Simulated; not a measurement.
**Na3B2: a trial structure relaxed**

Aim: relax Na3B2 from this start, anti-A-type sesquioxide type (P-3m1, No. 164), and see where it ends.

Computed with an electronic-structure code (DFT PBE, scalar-relativistic, plane waves, PAW, unless a step's input says otherwise).

## 1. The structure to begin with

Symmetry: P-3m1, No. 164, trigonal system. The conventional cell has a = 3.791 Å, b = 3.791 Å, c = 5.899 Å, α = 90.00°, β = 90.00°, γ = 120.00°. Around Na (site symmetry -3m) lie 6 B at 2.62 Å. Na (site symmetry 3m) has 4 B at 2.28 to 2.36 Å as nearest neighbours. B (site symmetry 3m) is surrounded by 7 Na at 2.28 to 2.62 Å.

As a file:

```
CELL_PARAMETERS angstrom
3.79124 0.00000 0.00000
-1.89562 3.28331 0.00000
0.00000 0.00000 5.89856
ATOMIC_POSITIONS crystal
Na 0.00000 0.00000 0.00000
Na 0.33333 0.66667 0.64500
Na 0.66667 0.33333 0.35500
B 0.33333 0.66667 0.24500
B 0.66667 0.33333 0.75500
```

## 2. A first look at the start

The input, input.yaml:

```yaml
crystal:
  lattice:
    - [3.7912440823, 0.0, 0.0]
    - [-1.8956220411, 3.2833136872, 0.0]
    - [0.0, 0.0, 5.8985599554]
  atoms:
    - { symbol: Na, position: [0.0, 0.0, 0.0] }
    - { symbol: Na, position: [0.3333333333, 0.6666666667, 0.645] }
    - { symbol: Na, position: [0.6666666667, 0.3333333333, 0.355] }
    - { symbol: B, position: [0.3333333333, 0.6666666667, 0.245] }
    - { symbol: B, position: [0.6666666667, 0.3333333333, 0.755] }
basis:
  ecutwfc: 420
kpoints:
  mp_grid: { grid: [6, 6, 4] }
hamiltonian:
  xc: pbe
scf:
  occupations: { method: gaussian, width: 0.1 }
  lower_state_search: "off"
output:
  forces: true
  stress: true
  eigenvalues: true
```

On the command line:

```bash
> dft run input.yaml --threads 1 --pin off --max-ram 2560MiB --backend cpu --events-out ev --progress --plain --runs-dir out
```

Log (excerpt; [...] marks lines left out):

```text
Warning: RAYON_NUM_THREADS=1 ignored (pool sized by the plan → 1); use --threads N
[...]
Pseudopotentials: kind: paw
Pseudopotential: Na, paw, valence charge 9, recommended cutoff 420 eV (normal), Na.paw
Pseudopotential: B, paw, valence charge 3, recommended cutoff 420 eV (normal), B.paw
Functional definition: PBE
[...]
Crystal: 5 atoms, lattice volume = 73.424 Å³
Basis set: ecut = 420 eV, 1435 PW (Γ), exchange–correlation on 54×54×80 points (8 copies of the dense FFT grid, shifted against one another)
Bands: 22, of which v1, the nominal top of the filled ones, is band 17 counted from 1 (16 counted from 0)
Symmetry: 12 space group operations
Space group: P-3m1 (ITA 164), of the structure as read, at distance tolerance 4.2e-5 Å
[...]
SCF converged after 7 iterations
Free energy (F): -4762.041339 eV
[...]
E sigma→0 (E₀):  -4762.032590 eV
Entropy (-TS):   -0.017497 eV (-3.499 meV/atom)
Fermi energy:    5.156872 eV
[...]
--- Forces (eV/Å), atoms counted from 1 ---
  atom   1  Na    -0.00000000    -0.00000000     0.00000000
  atom   2  Na     0.00000000     0.00000000     0.23736128
  atom   3  Na    -0.00000000     0.00000000    -0.23736128
  atom   4  B      0.00000000     0.00000000    -1.91550088
  atom   5  B      0.00000000    -0.00000000     1.91550088
[...]
--- Stress (GPa, compression-positive) ---
       22.275867       0.000000      -0.000000
        0.000000      22.275867       0.000000
        0.000000       0.000000      17.941398
  P = ⅓ Tr σ = 20.8310 GPa (208.310 kbar)
--- Band table (eV; the first three rows and the last of 24) ---
[... band rows left out ...]
[...]
```

It took 2.1 s on 1 thread of Arm Neoverse V1, shared host; peak memory 0.31 GiB.

The probe gives pressure 20.8 GPa, largest force 1.92 eV/Å, gap on this mesh none (metal). Stress or forces are large, so a loose relaxation on a coarse mesh comes first.

(Part 1 of 3 ends here.)
